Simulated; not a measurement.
Predict the output of the script below (unnamed code through its Python package).

The script reads `ch8geosi.yaml`:
```yaml
crystal:
  periodic: [false, false, false]
  atoms:
    - { symbol: C, position_ang: [-1.3886, 0.9343, 0.7325] }
    - { symbol: Ge, position_ang: [-0.4097, -0.6702, 0.6544] }
    - { symbol: Si, position_ang: [1.5045, -0.2945, -0.5564] }
    - { symbol: O, position_ang: [1.2144, 0.2453, -2.129] }
    - { symbol: H, position_ang: [-1.6849, 1.2916, -0.3295] }
    - { symbol: H, position_ang: [-2.3722, 0.823, 1.2908] }
    - { symbol: H, position_ang: [-0.8116, 1.7719, 1.2219] }
    - { symbol: H, position_ang: [-1.2014, -1.7534, -0.0509] }
    - { symbol: H, position_ang: [-0.0465, -1.097, 2.1383] }
    - { symbol: H, position_ang: [2.3373, 0.7386, 0.1573] }
    - { symbol: H, position_ang: [2.3019, -1.5433, -0.5989] }
    - { symbol: H, position_ang: [0.6337, -0.5014, -2.4966] }
basis:
  gaussian: { orbitals: def2-SVP }
hamiltonian:
  xc: hf
output:
  forces: true
```

`run_deck.py`
```python
"""Run CH8GeOSi from an input written out key by key."""

import logging
import sys

import dft
import numpy as np

logging.basicConfig(stream=sys.stdout, format="%(levelname)s %(message)s")
log = logging.getLogger("dft_job")
log.setLevel(logging.INFO)


def main() -> None:
    session = dft.Session.from_deck("ch8geosi.yaml")
    report = session.plan(threads=1).execute().report

    log.info("reference energy %16.6f eV" % report["reference_energy_ev"])
    log.info("total energy     %16.6f eV" % report["free_energy_ev"])
    print("occupied orbitals outside the frozen core (up, down):", report["n_occupied"], " frozen:", report["n_frozen"], " virtual:", report["n_virtual"])
    symbols = ["C", "Ge", "Si", "O", "H", "H", "H", "H", "H", "H", "H", "H"]

    forces = np.array(report["forces_ev_ang"])
    print("largest force", round(float(np.linalg.norm(forces, axis=1).max()), 4), "eV/A, rms", round(float(np.sqrt((forces ** 2).mean())), 4))
    charges = report["charge_distribution"]
    dipole = np.array(charges["dipole_moment_e_ang"]) * 4.803205
    log.info("dipole (D): {:.3f} {:.3f} {:.3f}, length {:.3f}".format(*dipole, np.linalg.norm(dipole)))
    log.info("atom  Mulliken   Lowdin")
    for symbol, m, l in zip(symbols, charges["mulliken_charges_e"], charges["lowdin_charges_e"]):
        log.info(f"{symbol:4s} {m:9.3f} {l:8.3f}")


if __name__ == "__main__":
    main()
```

```console
$ python run_deck.py
INFO reference energy    -67518.547451 eV
INFO total energy        -67518.547451 eV
occupied orbitals outside the frozen core (up, down): [34, 34]  frozen: 0  virtual: [84, 84]
largest force 3.8523 eV/A, rms 1.2465
INFO dipole (D): -1.397 -0.842 0.296, length 1.658
INFO atom  Mulliken   Lowdin
INFO C       -0.384   -0.087
INFO Ge       0.347    0.069
INFO Si       0.718    0.329
INFO O       -0.570   -0.083
INFO H        0.074    0.035
INFO H        0.075    0.023
INFO H        0.077    0.027
INFO H       -0.133   -0.074
INFO H       -0.115   -0.061
INFO H       -0.155   -0.100
INFO H       -0.163   -0.113
INFO H        0.229    0.033
```

Reading the output:
- Total energies depend on the basis set; only differences at equal settings carry meaning.
- The geometry is a force-field or estimated start, not a minimum of this method, and the basis set is short of its limit.
- The Löwdin charges here are taken after orthogonalising the functions within each atom; they differ from plain Löwdin charges, and their signs can be unphysical.
- Timing: 3.5 s on 1 thread of Arm Neoverse V1, with other jobs on the host, peak memory 0.31 GiB.
